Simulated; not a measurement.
**Nb3Ag: what a guessed cell relaxes into**

Where does this trial cell of Nb3Ag go when cell and atoms are let free?

Program: an electronic-structure code. Level of theory: DFT PBE, scalar-relativistic, plane waves, PAW. These are calculated values, not measurements.

**1. The structure to begin with**

It takes space group P6/mmm (No. 191, hexagonal). Conventional cell: a = 6.124 Å, b = 6.124 Å, c = 4.806 Å, α = 90.00°, β = 90.00°, γ = 120.00°. Around Nb (site symmetry mm2) lie 1 Ag at 2.07 Å and 2 Nb at 2.07 Å. Ag (site symmetry 6/mmm) is surrounded by 2 Ag at 2.40 Å. Ag (site symmetry 6/mmm) is surrounded by 6 Nb at 2.07 Å.

Coordinates:

```cif
data_structure
_symmetry_space_group_name_H-M 'P6/mmm'
_symmetry_Int_Tables_number 191
_cell_length_a 6.1244
_cell_length_b 6.1244
_cell_length_c 4.8056
_cell_angle_alpha 90.000
_cell_angle_beta 90.000
_cell_angle_gamma 120.000
_cell_volume 156.10
loop_
_atom_site_label
_atom_site_type_symbol
_atom_site_symmetry_multiplicity
_atom_site_Wyckoff_symbol
_atom_site_fract_x
_atom_site_fract_y
_atom_site_fract_z
_atom_site_occupancy
Nb1 Nb 6 l 0.80501 0.19499 0.00000 1
Ag1 Ag 1 b 0.00000 0.00000 0.50000 1
Ag2 Ag 1 a 0.00000 0.00000 0.00000 1
```

The cell is invented: random cell by space group and Wyckoff sites (P6/mmm, No. 191). The dimensions are guesses.

**2. A first look at the guess**

Input file input.yaml:

```yaml
crystal:
  lattice:
    - [6.12438532, 0.0, 0.0]
    - [-3.06219266, 5.30387327, 0.0]
    - [0.0, 0.0, 4.80559595]
  atoms:
    - { symbol: Nb, position: [0.80501205, 0.19498795, 0.0] }
    - { symbol: Nb, position: [0.80501205, 0.61002409, 0.0] }
    - { symbol: Nb, position: [0.38997591, 0.19498795, 0.0] }
    - { symbol: Nb, position: [0.19498795, 0.80501205, 0.0] }
    - { symbol: Nb, position: [0.19498795, 0.38997591, 0.0] }
    - { symbol: Nb, position: [0.61002409, 0.80501205, 0.0] }
    - { symbol: Ag, position: [0.0, 0.0, 0.5] }
    - { symbol: Ag, position: [0.0, 0.0, 0.0] }
basis:
  ecutwfc: 420
kpoints:
  mp_grid: { grid: [3, 3, 4] }
hamiltonian:
  xc: pbe
scf:
  occupations: { method: gaussian, width: 0.1 }
  lower_state_search: "off"
output:
  forces: true
  stress: true
  eigenvalues: true
```

Launch:

```bash
$ dft run input.yaml --threads 1 --pin off --max-ram 2560MiB --backend cpu --events-out ev --progress --plain --runs-dir out
```

Output, cut to the lines that bear on the results:

```text
[...]
SCF converged after 9 iterations
Free energy (F): -42449.529467 eV
[...]
E sigma→0 (E₀):  -42449.511920 eV
Entropy (-TS):   -0.035094 eV (-4.387 meV/atom)
Fermi energy:    15.818880 eV
[...]
--- Forces (eV/Å), atoms counted from 1 ---
  atom   1  Nb   -16.44369773     9.49377331     0.00000000
  atom   2  Nb     0.00000000   -18.98754662     0.00000000
  atom   3  Nb    16.44369773     9.49377331     0.00000000
  atom   4  Nb    16.44369773    -9.49377331     0.00000000
  atom   5  Nb    -0.00000000    18.98754662     0.00000000
  atom   6  Nb   -16.44369773    -9.49377331     0.00000000
  atom   7  Ag    -0.00000000     0.00000000     0.00000000
  atom   8  Ag    -0.00000000    -0.00000000     0.00000000
[...]
--- Stress (GPa, compression-positive) ---
      157.998931       0.000000       0.000000
        0.000000     157.998931       0.000000
        0.000000       0.000000      12.645950
  P = ⅓ Tr σ = 109.5479 GPa (1095.479 kbar)
--- Band table (eV; the first three rows and the last of 9) ---
[...]
```

Wall time 5.3 s (1 thread of Arm Neoverse V2, shared host); peak memory 0.44 GiB.

Read-out: pressure 109.5 GPa, largest force 18.99 eV/Å, gap on this mesh none (metal). A cheap, loose relaxation comes first.

[end of part 1 of 4]
